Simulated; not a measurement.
**The first electron to leave Tm⁷⁺**

Tm⁷⁺ stands in [Xe] 4f8. From which sub-shell is an electron easiest to take? Each removal is a run of its own. The parent's configuration is the lowest that an earlier search found at this level.

Program: a radial shooting solver on a logarithmic mesh, Libxc functionals. Level of theory: scalar-relativistic Kohn-Sham, PBEsol, spin-polarised, spherical densities, finite nucleus; open shells are filled with parallel spins first. These are calculated values, not measurements, unless marked.

5 further runs of the same task are left out: 1 that didn't finish, 4 set aside as unsound or not needed.

## 1. The atom as given

| Item | Value |
| --- | --- |
| element | thulium (Z = 69) |
| charge | +7 |
| electrons | 62 |
| configuration | [Xe] 4f8 |
| nuclear rms radius | 5.2256 fm |

Outer shells as boxes (Hund's rule):

Tm⁷⁺
```
[Xe] core
4f [↑↓][↑ ][↑ ][↑ ][↑ ][↑ ][↑ ]
```

In the logs a row gives level, spin channel, occupation and eigenvalue; Etot, Ekin, Encl (electron-nucleus), Eh (Hartree) and Exc are energies, all in hartree; err is the last residual, it the number of iterations.

## 2. The parent, Tm⁷⁺

The parent was computed earlier with the same settings: E = -13548.446559 hartree. Its outer levels (eV):

```csv
level,occupation,energy (eV)
4d up,5,-308.64
4d down,5,-302.28
5s up,1,-162.48
5s down,1,-159.87
4f up,7,-135.02
5p up,3,-129.27
4f down,1,-128.90
5p down,3,-127.31
```

## 3. Remove 5p: [Kr] 4d10 4f8 5s2 5p5

Settings of this run:

```text
Z 69
configuration [Kr] 4d10 4f8 5s2 5p5
relativity scalar-relativistic
functional pbe_sol,pbe_sol
spin polarised
nucleus finite rms 5.2256 fm
c 137.035999084
```

Standard output:

```text
1s      1   1.0000       -2183.19445829
2s      1   1.0000        -373.24021668
2p      1   3.0000        -330.30695884
3s      1   1.0000         -88.61837863
3p      1   3.0000         -75.61484234
3d      1   5.0000         -59.51502816
4s      1   1.0000         -22.17853576
4p      1   3.0000         -17.85481615
4d      1   5.0000         -12.10653006
4f      1   7.0000          -5.71870387
5s      1   1.0000          -6.67345362
5p      1   3.0000          -5.42611742
1s      2   1.0000       -2183.19016297
2s      2   1.0000        -373.23338310
2p      2   3.0000        -330.30003176
3s      2   1.0000         -88.48662889
3p      2   3.0000         -75.48292507
3d      2   5.0000         -59.41299871
4s      2   1.0000         -21.92442485
4p      2   3.0000         -17.60650708
4d      2   5.0000         -11.86299087
4f      2   1.0000          -5.47791332
5s      2   1.0000          -6.53109878
5p      2   2.0000          -5.30544909
Etot -13543.4578198952
Ekin 14719.285322536674
Encl -32942.56211766771
Eh 4954.885358831462
Exc -275.06638359562965
err 8.1133800661388e-09
it 14
```

E − E(parent) = 135.75 eV.

## 4. Remove 4f: [Xe] 4f7

Changes since step 3:

```diff
@@ -1,3 +1,3 @@
 Z 69
-configuration [Kr] 4d10 4f8 5s2 5p5
+configuration [Xe] 4f7
 relativity scalar-relativistic
```

Standard output:

```text
1s      1   1.0000       -2183.49505884
2s      1   1.0000        -373.60128753
2p      1   3.0000        -330.65944522
3s      1   1.0000         -89.05756244
3p      1   3.0000         -76.05215274
3d      1   5.0000         -59.94482331
4s      1   1.0000         -22.55965832
4p      1   3.0000         -18.22033280
4d      1   5.0000         -12.45325213
4f      1   7.0000          -6.04105414
5s      1   1.0000          -6.78328550
5p      1   3.0000          -5.51063865
1s      2   1.0000       -2183.49512122
2s      2   1.0000        -373.59579469
2p      2   3.0000        -330.65541029
3s      2   1.0000         -88.90032077
3p      2   3.0000         -75.89524614
3d      2   5.0000         -59.82429362
4s      2   1.0000         -22.25943375
4p      2   3.0000         -17.92800459
4d      2   5.0000         -12.16886486
4f      2   0.0000          -5.76390810
5s      2   1.0000          -6.67004341
5p      2   3.0000          -5.42487203
Etot -13543.199446150798
Ekin 14719.473439402858
Encl -32922.495964348374
Eh 4934.432636207181
Exc -274.6095574124614
err 8.755288331859545e-09
it 14
```

E − E(parent) = 142.78 eV.

## 5. Remove 5s: [Kr] 4d10 4f8 5s1 5p6

Changes since step 4:

```diff
@@ -1,3 +1,3 @@
 Z 69
-configuration [Xe] 4f7
+configuration [Kr] 4d10 4f8 5s1 5p6
 relativity scalar-relativistic
```

Standard output:

```text
1s      1   1.0000       -2183.25183179
2s      1   1.0000        -373.29693398
2p      1   3.0000        -330.36229709
3s      1   1.0000         -88.67547022
3p      1   3.0000         -75.67164900
3d      1   5.0000         -59.57197416
4s      1   1.0000         -22.23542652
4p      1   3.0000         -17.91149512
4d      1   5.0000         -12.16267795
4f      1   7.0000          -5.77227800
5s      1   1.0000          -6.70756732
5p      1   3.0000          -5.45405851
1s      2   1.0000       -2183.24588684
2s      2   1.0000        -373.28875609
2p      2   3.0000        -330.35530623
3s      2   1.0000         -88.54219417
3p      2   3.0000         -75.53855214
3d      2   5.0000         -59.46893629
4s      2   1.0000         -21.97888172
4p      2   3.0000         -17.66014460
4d      2   5.0000         -11.91490252
4f      2   1.0000          -5.52614392
5s      2   0.0000          -6.56174308
5p      2   3.0000          -5.33477633
Etot -13542.231581223592
Ekin 14717.614306762873
Encl -32936.53102025215
Eh 4951.677004660411
Exc -274.9918723947246
err 1.0343838707425628e-08
it 14
```

E − E(parent) = 169.12 eV.

## 6. Remove 4d: [Kr] 4d9 4f8 5s2 5p6

Settings of this run:

```text
Z 69
configuration [Kr] 4d9 4f8 5s2 5p6
relativity scalar-relativistic
functional pbe_sol,pbe_sol
spin polarised
nucleus finite rms 5.2256 fm
c 137.035999084
```

Standard output:

```text
1s      1   1.0000       -2183.76101881
2s      1   1.0000        -373.84212686
2p      1   3.0000        -330.90802801
3s      1   1.0000         -89.13367848
3p      1   3.0000         -76.13113010
3d      1   5.0000         -60.04788177
4s      1   1.0000         -22.61258987
4p      1   3.0000         -18.27215673
4d      1   5.0000         -12.50352512
4f      1   7.0000          -6.07483215
5s      1   1.0000          -6.79339205
5p      1   3.0000          -5.51827087
1s      2   1.0000       -2183.76037147
2s      2   1.0000        -373.81290278
2p      2   3.0000        -330.88467071
3s      2   1.0000         -88.98639675
3p      2   3.0000         -75.98292749
3d      2   5.0000         -59.92419127
4s      2   1.0000         -22.30046048
4p      2   3.0000         -17.96809774
4d      2   4.0000         -12.20843789
4f      2   1.0000          -5.79518657
5s      2   1.0000          -6.68604242
5p      2   3.0000          -5.43745342
Etot -13536.801190673299
Ekin 14712.91873165939
Encl -32904.499907909885
Eh 4929.124051243782
Exc -274.34406566658515
err 9.382821372695297e-09
it 14
```

E − E(parent) = 316.89 eV.

## 7. Summary of results

```csv
case,final configuration,Δ-SCF (eV),−ε of the level emptied (eV)
remove 5p,[Kr] 4d10 4f8 5s2 5p5,135.75,127.31
remove 4f,[Xe] 4f7,142.78,128.90
remove 5s,[Kr] 4d10 4f8 5s1 5p6,169.12,159.87
remove 4d,[Kr] 4d9 4f8 5s2 5p6,316.89,302.28
```

The 5p electron leaves first, at 135.75 eV; the next cheapest, 4f, costs 142.78 eV. 5p is also the highest occupied level of the parent. NIST lists 133 eV (theoretical); its ground configuration differs from the one found lowest here for the parent and the ion. Open shells are spherical and high-spin; term and fine-structure splittings are not resolved. Spin-orbit splitting is averaged out at the scalar-relativistic level.

Time and hardware: 5 timed runs behind this took 0.3 to 0.31 s of wall time each (median 0.3 s), on one thread (processor not recorded).
